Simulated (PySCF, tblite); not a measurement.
**C4H12SeSi: geometry, infrared bands and NMR shifts**

What infrared bands and NMR shifts should C4H12SeSi (`CCCC[Se][SiH3]`) show?

Programs: tblite 0.8.0 and PySCF 2.14.0, with density-fitted response routines of our own. Each step states its level of theory. These are calculated values for one molecule in the gas phase, unless marked as measured. Atoms are numbered from 0 throughout.

## 1. The starting structure

18 atoms, charge 0, multiplicity 1; geometry from: force field or distance geometry start.

Bonds of the start (Å): C0–C1 1.51, C1–C2 1.53, C2–C3 1.49, C3–Se4 1.92, Se4–Si5 2.28, C0–H6 1.11, C0–H7 1.10, C0–H8 1.13, C1–H9 1.07, C1–H10 1.13, C2–H11 1.10, C2–H12 1.14, C3–H13 1.12, C3–H14 1.13, Si5–H15 1.47, Si5–H16 1.45, Si5–H17 1.46.

## 2. Relaxing the molecule with GFN2-xTB

What the job is given:

```
{"job": {"kind": "relax", "xc": "GFN2-xTB", "basis": "xTB"}, "charge": 0, "multiplicity": 1}
C     -2.945600    -0.595500     0.319500
C     -1.715000    -0.158900    -0.446600
C     -0.738200     0.340000     0.613300
C      0.561200     0.831800     0.074000
Se     1.604800    -0.477400    -0.862200
Si     3.759800    -0.290700    -0.144900
H     -2.620100    -0.904300     1.337300
H     -3.512400    -1.380200    -0.209200
H     -3.590800     0.312900     0.494700
H     -1.903700     0.526500    -1.251800
H     -1.254300    -1.109600    -0.837100
H     -0.617600    -0.375500     1.441100
H     -1.259500     1.250400     1.059800
H      0.472600     1.757500    -0.544900
H      1.149200     1.164200     0.985500
H      4.185800    -1.638800     0.264900
H      4.681900     0.211200    -1.150300
H      3.733100     0.542700     1.050800
```

On the command line:

```bash
> OMP_NUM_THREADS=1 python probes_run.py task.json out
```

One launch serves the whole session: the jobs run in the order shown.

The program printed:

```text
step      E/eV     max force
  0    -533.21724    2.640
  1    -533.46269    0.776
  2    -533.51584    0.602
  3    -533.55746    0.495
  4    -533.57869    0.392
  5    -533.59233    0.270
  6    -533.60408    0.272
  7    -533.61489    0.286
  8    -533.62505    0.251
  9    -533.63442    0.231
 10    -533.64195    0.240
 11    -533.64770    0.188
 12    -533.65292    0.201
 13    -533.65886    0.222
 14    -533.66551    0.208
 15    -533.67121    0.224
 16    -533.67544    0.199
 17    -533.67947    0.185
 18    -533.68426    0.206
 19    -533.68907    0.162
 20    -533.69234    0.123
 21    -533.69429    0.110
 22    -533.69627    0.115
 23    -533.69896    0.137
 24    -533.70167    0.119
 25    -533.70345    0.094
 26    -533.70444    0.090
 27    -533.70531    0.074
 28    -533.70636    0.085
 29    -533.70733    0.081
 30    -533.70812    0.084
 31    -533.70885    0.084
 32    -533.70973    0.078
 33    -533.71074    0.087
 34    -533.71164    0.074
 35    -533.71238    0.075
 36    -533.71312    0.075
 37    -533.71396    0.069
 38    -533.71488    0.081
 39    -533.71591    0.081
 40    -533.71722    0.099
 41    -533.71891    0.124
 42    -533.72071    0.104
 43    -533.72204    0.071
 44    -533.72285    0.060
 45    -533.72344    0.068
 46    -533.72383    0.140
 47    -533.72456    0.084
 48    -533.72516    0.048
 49    -533.72558    0.052
 50    -533.72608    0.068
 51    -533.72664    0.057
 52    -533.72720    0.058
 53    -533.72768    0.053
 54    -533.72811    0.049
 55    -533.72852    0.044
 56    -533.72887    0.057
 57    -533.72916    0.057
 58    -533.72941    0.042
 59    -533.72967    0.035
 60    -533.72994    0.051
 61    -533.73022    0.070
 62    -533.73054    0.073
 63    -533.73089    0.054
 64    -533.73124    0.046
 65    -533.73153    0.037
 66    -533.73176    0.035
 67    -533.73199    0.035
 68    -533.73231    0.037
 69    -533.73281    0.050
 70    -533.73341    0.057
 71    -533.73389    0.039
 72    -533.73421    0.040
 73    -533.73445    0.038
 74    -533.73471    0.046
 75    -533.73507    0.054
 76    -533.73549    0.061
 77    -533.73588    0.048
 78    -533.73616    0.037
 79    -533.73636    0.035
 80    -533.73653    0.031
 81    -533.73670    0.027
 82    -533.73683    0.023
 83    -533.73693    0.021
 84    -533.73701    0.017
 85    -533.73708    0.017
 86    -533.73715    0.016
 87    -533.73721    0.017
 88    -533.73727    0.019
 89    -533.73734    0.019
 90    -533.73745    0.019
 91    -533.73762    0.030
 92    -533.73784    0.037
 93    -533.73807    0.038
 94    -533.73830    0.043
 95    -533.73863    0.053
 96    -533.73920    0.062
 97    -533.74019    0.100
 98    -533.74143    0.117
 99    -533.74236    0.079
100    -533.74171    0.102
101    -533.74335    0.043
102    -533.74357    0.046
103    -533.74424    0.056
104    -533.74461    0.056
105    -533.74514    0.040
106    -533.74540    0.038
107    -533.74551    0.031
108    -533.74568    0.026
109    -533.74586    0.031
110    -533.74612    0.034
111    -533.74637    0.028
112    -533.74667    0.030
113    -533.74692    0.026
114    -533.74710    0.025
115    -533.74723    0.037
116    -533.74736    0.036
117    -533.74758    0.028
118    -533.74792    0.039
119    -533.74816    0.046
120    -533.74847    0.050
121    -533.74883    0.047
122    -533.74911    0.033
123    -533.74933    0.024
124    -533.74947    0.019
125    -533.74957    0.030
126    -533.74967    0.020
127    -533.74976    0.019
128    -533.74984    0.025
129    -533.74990    0.019
130    -533.74996    0.018
131    -533.75003    0.016
132    -533.75009    0.017
133    -533.75020    0.019
134    -533.75036    0.025
135    -533.75059    0.033
136    -533.75084    0.037
137    -533.75110    0.034
138    -533.75139    0.033
139    -533.75171    0.045
140    -533.75203    0.053
141    -533.75231    0.049
142    -533.75253    0.035
143    -533.75273    0.025
144    -533.75292    0.024
145    -533.75309    0.032
146    -533.75320    0.030
147    -533.75334    0.025
148    -533.75348    0.027
149    -533.75361    0.024
150    -533.75369    0.020
151    -533.75377    0.019
152    -533.75387    0.019
153    -533.75401    0.023
154    -533.75419    0.030
155    -533.75437    0.036
156    -533.75454    0.035
157    -533.75472    0.032
158    -533.75492    0.031
159    -533.75516    0.033
160    -533.75531    0.029
161    -533.75540    0.027
162    -533.75547    0.019
163    -533.75553    0.015
164    -533.75560    0.016
165    -533.75563    0.021
166    -533.75566    0.016
167    -533.75569    0.012
168    -533.75571    0.013
169    -533.75574    0.020
170    -533.75578    0.024
171    -533.75581    0.019
172    -533.75585    0.012
173    -533.75589    0.015
174    -533.75592    0.020
175    -533.75597    0.023
176    -533.75604    0.018
177    -533.75611    0.016
178    -533.75618    0.018
179    -533.75625    0.023
180    -533.75633    0.025
181    -533.75646    0.028
182    -533.75661    0.033
183    -533.75679    0.035
184    -533.75697    0.038
185    -533.75711    0.037
186    -533.75729    0.043
187    -533.75751    0.034
188    -533.75777    0.034
189    -533.75799    0.041
190    -533.75819    0.041
191    -533.75847    0.038
192    -533.75880    0.040
193    -533.75917    0.049
194    -533.75943    0.064
195    -533.75989    0.050
196    -533.76022    0.042
197    -533.76052    0.039
198    -533.76067    0.020
199    -533.76076    0.022
200    -533.76081    0.013
201    -533.76086    0.011
202    -533.76090    0.012
203    -533.76092    0.012
204    -533.76094    0.010
205    -533.76095    0.004
```

Relaxation path: (not every step is listed)

| step | energy from step 0 (eV) | largest force (eV/Å) |
| --- | --- | --- |
| 0 | 0.0000 | 2.6404 |
| 1 | -0.2455 | 0.7763 |
| 2 | -0.2986 | 0.6024 |
| 3 | -0.3402 | 0.4948 |
| 4 | -0.3615 | 0.3919 |
| 5 | -0.3751 | 0.2700 |
| 6 | -0.3868 | 0.2721 |
| 7 | -0.3976 | 0.2856 |
| 8 | -0.4078 | 0.2506 |
| 27 | -0.4881 | 0.0744 |
| 46 | -0.5066 | 0.1399 |
| 65 | -0.5143 | 0.0374 |
| 84 | -0.5198 | 0.0166 |
| 103 | -0.5270 | 0.0556 |
| 122 | -0.5319 | 0.0334 |
| 141 | -0.5351 | 0.0491 |
| 160 | -0.5381 | 0.0291 |
| 179 | -0.5390 | 0.0233 |
| 198 | -0.5434 | 0.0197 |
| 200 | -0.5436 | 0.0128 |
| 201 | -0.5436 | 0.0115 |
| 202 | -0.5437 | 0.0120 |
| 203 | -0.5437 | 0.0124 |
| 204 | -0.5437 | 0.0105 |
| 205 | -0.5437 | 0.0041 |

Close pairs (by a distance rule), those that changed most:

| bond | before (Å) | after (Å) | change (Å) |
| --- | --- | --- | --- |
| C3–Se4 | 1.918 | 1.987 | +0.068 |
| C2–H12 | 1.140 | 1.094 | -0.046 |
| C3–H14 | 1.134 | 1.092 | -0.043 |
| C0–H8 | 1.128 | 1.088 | -0.040 |
| C1–H10 | 1.126 | 1.094 | -0.032 |
| C2–C3 | 1.490 | 1.518 | +0.027 |
| C3–H13 | 1.117 | 1.092 | -0.025 |
| C0–H6 | 1.112 | 1.088 | -0.025 |

The next job starts from the end point, and lists it.

## 3. Vibrational analysis with GFN2-xTB

What the job is given:

```
{"job": {"kind": "ir", "xc": "GFN2-xTB", "basis": "xTB"}, "charge": 0, "multiplicity": 1}
C     -3.042717    -0.450242     0.113424
C     -1.594943    -0.247948    -0.311522
C     -0.766767     0.410839     0.786993
C      0.682744     0.611768     0.384758
Se     1.648168    -1.107034     0.138490
Si     3.702780    -0.218407    -0.228536
H     -3.095888    -1.083051     0.996403
H     -3.610881    -0.924565    -0.682989
H     -3.509237     0.504697     0.347864
H     -1.559679     0.370758    -1.211574
H     -1.145997    -1.215691    -0.553784
H     -0.809313    -0.203797     1.689928
H     -1.191553     1.390006     1.028716
H      0.758640     1.151835    -0.560907
H      1.228650     1.158048     1.156417
H      4.571217    -1.362454    -0.452082
H      3.630755     0.662430    -1.392917
H      4.095263     0.559126     0.945380
```

The program printed:

```text
mode    cm-1     km/mol
  1      22.3      0.51
  2      69.3      0.40
  3      73.0      0.05
  4      91.6      0.38
  5     115.3      0.16
  6     218.9      0.71
  7     240.1      0.40
  8     269.8      1.40
  9     381.3     26.43
 10     454.0      0.93
 11     508.5     36.70
 12     515.4     30.49
 13     543.8      2.24
 14     741.9    145.85
 15     749.6    664.17
 16     774.6     20.56
 17     789.4    214.20
 18     812.2      2.26
 19     902.4      0.69
 20     931.5      4.47
 21    1045.5      0.90
 22    1053.1      3.82
 23    1091.7      0.13
 24    1118.4      2.59
 25    1185.9      0.19
 26    1215.8     26.79
 27    1248.8     22.51
 28    1277.9      2.42
 29    1302.0      0.53
 30    1367.9      0.57
 31    1416.0      0.83
 32    1433.8      5.15
 33    1476.2      2.70
 34    1486.3      0.17
 35    1503.5      3.24
 36    1505.6      2.25
 37    2265.6    314.32
 38    2274.8    166.86
 39    2344.9    228.50
 40    2942.0     10.46
 41    2948.1     17.59
 42    2953.8     17.37
 43    2958.5     79.39
 44    2967.3      6.42
 45    2975.8     67.52
 46    3026.6     51.91
 47    3036.4     44.56
 48    3041.7     29.12
```

The strongest bands and the atoms that carry them (share of the mass-weighted mode):

| cm⁻¹ | km/mol | atoms |
| --- | --- | --- |
| 742 | 145.8 | H15 59 %, H16 19 %, H17 18 % |
| 750 | 664.2 | H15 36 %, H17 28 %, H16 26 % |
| 789 | 214.2 | H16 48 %, H17 48 % |
| 2266 | 314.3 | H16 49 %, H17 47 % |
| 2275 | 166.9 | H17 50 %, H16 48 % |
| 2345 | 228.5 | H15 96 % |
| 2958 | 79.4 | H10 44 %, H12 20 %, H14 12 % |
| 2976 | 67.5 | H9 49 %, H11 34 % |

## 4. Nuclear shieldings: PBE0/pcSseg-1

Settings changed since step 3:

```diff
@@ -1,2 +1,2 @@
-{"job": {"kind": "ir", "xc": "GFN2-xTB", "basis": "xTB"}, "charge": 0, "multiplicity": 1}
+{"job": {"kind": "nmr", "xc": "PBE0", "basis": "pcSseg-1"}, "charge": 0, "multiplicity": 1}
 C     -3.042717    -0.450242     0.113424
```

Method: GIAO PBE0/pcSseg-1 NMR shielding, non-relativistic, gas phase.

The program printed:

```text
coarse grid: 64128 points
cycle   1  E = -2849.7760728088  dE = -7.449e-01  |g| = 7.219e-01  |ddm| = 3.729e+00
cycle   2  E = -2849.7760910681  dE = -1.826e-05  |g| = 4.928e-01  |ddm| = 7.081e-01
cycle   3  E = -2849.8137168578  dE = -3.763e-02  |g| = 1.362e-01  |ddm| = 4.785e-01
cycle   4  E = -2849.8184588602  dE = -4.742e-03  |g| = 3.174e-02  |ddm| = 1.522e-01
cycle   5  E = -2849.8186759683  dE = -2.171e-04  |g| = 9.948e-03  |ddm| = 3.519e-02
cycle   6  E = -2849.8187011348  dE = -2.517e-05  |g| = 1.419e-03  |ddm| = 9.164e-03
cycle   7  E = -2849.8187014563  dE = -3.215e-07  |g| = 4.921e-04  |ddm| = 1.551e-03
final grid: 134296 points
cycle   8  E = -2849.8186703555  dE = -3.630e-08  |g| = 6.134e-04  |ddm| = 2.038e-03
cycle   9  E = -2849.8186703047  dE =  5.081e-08  |g| = 7.946e-04  |ddm| = 1.260e-03
cycle  10  E = -2849.8186704355  dE = -1.308e-07  |g| = 5.460e-05  |ddm| = 7.041e-04
cycle  11  E = -2849.8186704363  dE = -7.794e-10  |g| = 9.979e-06  |ddm| = 5.644e-05
converged SCF energy = -2849.8186704363

GIAO shielding tensors (ppm)
atom      isotropic    diamagn.    paramagn.     s11        s22        s33       span
  0 C      170.218     244.623     -74.405    159.079    163.418    188.158     29.079
  1 C      159.610     248.423     -88.813    146.185    163.204    169.440     23.255
  2 C      150.157     248.712     -98.555    137.888    147.197    165.386     27.499
  3 C      151.641     250.244     -98.602    123.723    162.010    169.191     45.467
  4 Se    2069.025    3002.769    -933.744   1694.616   1864.155   2648.303    953.687
  5 Si     408.929     879.935    -471.007    361.832    401.616    463.338    101.506
  6 H       30.824      28.645       2.179     26.312     29.323     36.837     10.525
  7 H       30.403      27.323       3.080     25.579     27.656     37.974     12.395
  8 H       30.774      28.261       2.512     26.400     28.715     37.206     10.805
  9 H       30.571      32.391      -1.819     25.263     30.972     35.478     10.216
 10 H       29.799      32.524      -2.724     22.841     31.516     35.040     12.199
 11 H       30.227      32.679      -2.452     25.528     30.694     34.459      8.931
 12 H       29.881      32.115      -2.235     24.319     29.264     36.060     11.741
 13 H       29.151      33.369      -4.218     22.887     28.710     35.857     12.971
 14 H       28.884      32.591      -3.707     21.351     29.167     36.135     14.784
 15 H       27.133      28.457      -1.324     23.100     24.393     33.906     10.806
 16 H       27.115      28.921      -1.806     22.516     25.165     33.664     11.148
 17 H       27.073      28.708      -1.634     22.529     25.023     33.668     11.139
```

Run time: 38 s. Hardware: 1 thread of Arm Neoverse V2, shared host; peak memory 0.8 GiB.

The references, computed at this level on geometries of the same kind, shield at (ppm): ¹H TMS 31.72, ¹³C TMS 186.9, ²⁹Si TMS 349.2, ⁷⁷Se Me2Se 1758. Their shielding less the atom's gives the shift. The references are single molecules in the gas phase. Atoms listed in one row are averaged.

| atoms | environment | σ (ppm) | δ (ppm) |
| --- | --- | --- | --- |
| C2 | sp3 CH2 | 150.2 | 36.8 |
| C3 | sp3 CH2 bonded to Se | 151.6 | 35.3 |
| C1 | sp3 CH2 | 159.6 | 27.3 |
| C0 | methyl carbon | 170.2 | 16.7 |
| H15, H16, H17 | hydrogen on a silicon bonded to Se | 27.11 | 4.61 |
| H13, H14 | hydrogen on an sp3 CH2 bonded to Se | 29.02 | 2.70 |
| H11, H12 | hydrogen on an sp3 CH2 | 30.05 | 1.66 |
| H9, H10 | hydrogen on an sp3 CH2 | 30.19 | 1.53 |
| H6, H7, H8 | hydrogen on a methyl carbon | 30.67 | 1.05 |
| Se4 | selenium bonded to C, Si | 2069 | -311 |
| Si5 | silicon bonded to Se, 3 H | 408.9 | -59.8 |

Charges from the same density, by scheme (e):

| atoms | Mulliken | IAO | Hirshfeld | ESP fit |
| --- | --- | --- | --- | --- |
| C0 | -0.26 | -0.42 | -0.12 | -0.36 |
| C1 | -0.29 | -0.25 | -0.07 | 0.27 |
| C2 | -0.22 | -0.25 | -0.07 | 0.17 |
| C3 | -0.29 | -0.35 | -0.08 | -0.59 |
| Se4 | -0.38 | -0.13 | -0.06 | -0.21 |
| Si5 | 0.50 | 0.48 | 0.27 | 0.19 |

Mayer bond orders: C0–C1 1.07, C1–C2 1.02, C2–C3 1.05, C3–Se4 1.00, Se4–Si5 0.97.

Orbitals, density, ELF and potential are computed afterwards from the orbital file.

Frontier orbitals at PBE0/pcSseg-1, with the share of their density that lies nearest to each atom:

| orbital | energy (eV) | lies on |
| --- | --- | --- |
| HOMO | -6.39 | Se4 80 % |
| LUMO | 0.12 | Se4 26 %; Si5 17 %; H16, H17 about 12 % each |

ELF in a plane through or near 8 of the atoms.

Ten even steps from '0' (0.00) to '9' (1.00):
```
0000000000000000000000000000
0000000000000000000000000000
0000000000000000000000000000
0000000000020001410000000000
0000011000695017971000000000
0000378401998139991000000000
0001899801999349980077100000
0001899910697666940699600000
0001799820256471610899710000
0000362121262576954899500000
0000217736465315239255100000
0001433347664105338598400000
0003772157786128964799920000
0004885236887129950699920000
0003773115886108930399600000
0000331004674002400055000000
0000000001331000000000000000
0000000000000000000000000000
0000000000000000000000000000
0000000000000000000000000000
```
The map spans 14.3 Å across and 8.5 Å up, centred on the molecule. Atoms in the plane (x, y in Å): C0 (3.1, -0.3), C1 (1.6, -0.5), C3 (-0.7, 0.6), Si5 (-3.7, -0.4), H7 (3.6, -1.2), H8 (3.5, 0.5), H12 (1.2, 1.6), H14 (-1.2, 1.6).

log10 of the density (e/Å³) in the same plane.

Ten even steps from '0' (-4.0) to '9' (1.7):
```
0000000000000000000000000000
0000000000000000000000000000
0000000000111111211000000000
0000111111233223322100000000
0001222222344344543111000000
0002333333455456653222100000
0012445434576666754443210000
0013455544577667754555320000
0023456654579777755666431000
0123556655567767766776431000
0123558866666656877876431000
0124567766665556777776431000
0124566656665456766676531000
0123555555555445655566431000
0123444444554444544454320000
0012333334443333333333210000
0001222223332222221121100000
0000111111221100100000000000
0000000000000000000000000000
0000000000000000000000000000
```
The map spans 14.3 Å across and 8.5 Å up, centred on the molecule. Atoms in the plane (x, y in Å): C0 (3.1, -0.3), C1 (1.6, -0.5), C3 (-0.7, 0.6), Si5 (-3.7, -0.4), H7 (3.6, -1.2), H8 (3.5, 0.5), H12 (1.2, 1.6), H14 (-1.2, 1.6).

On the surface of density 0.002 e/bohr³ the electrostatic potential runs from -0.98 V near Se4 to 1.01 V near H15.

## 5. What came out

```
                                                              quantity                             value
                             strongest single infrared mode (GFN2-xTB)              750 cm⁻¹, 664 km/mol
                                          zero-point energy (GFN2-xTB)                     91.0 kcal/mol
                                ¹³C shifts against TMS (PBE0/pcSseg-1)        36.8, 35.3, 27.3, 16.7 ppm
¹H shifts against TMS (PBE0/pcSseg-1, means over atoms taken as alike)  4.61, 2.70, 1.66, 1.53, 1.05 ppm
                             ⁷⁷Se shifts against Me2Se (PBE0/pcSseg-1)                          -311 ppm
                               ²⁹Si shifts against TMS (PBE0/pcSseg-1)                         -59.8 ppm
                                 surface potential, least and greatest                -0.98 V and 1.01 V
```

Over 205 steps the energy fell by 0.544 eV; of the close pairs, C3–Se4 changed most, 1.918 to 1.987 Å. All 48 modes are real, so the xTB geometry is a minimum. The strongest single mode, at 750 cm⁻¹, has its largest shares on H15, H17 and H16 (the list is cut at 3 atoms). GFN2-xTB is a fitted tight-binding method: band positions and strengths are rough. Its intensities can rank the bands wrongly. At PBE0/pcSseg-1: The widest tensor belongs to Se4: span 954 ppm, with a paramagnetic part of -934 ppm. Spin-orbit coupling is left out, which matters for shieldings and couplings at and beside the heavy atoms.
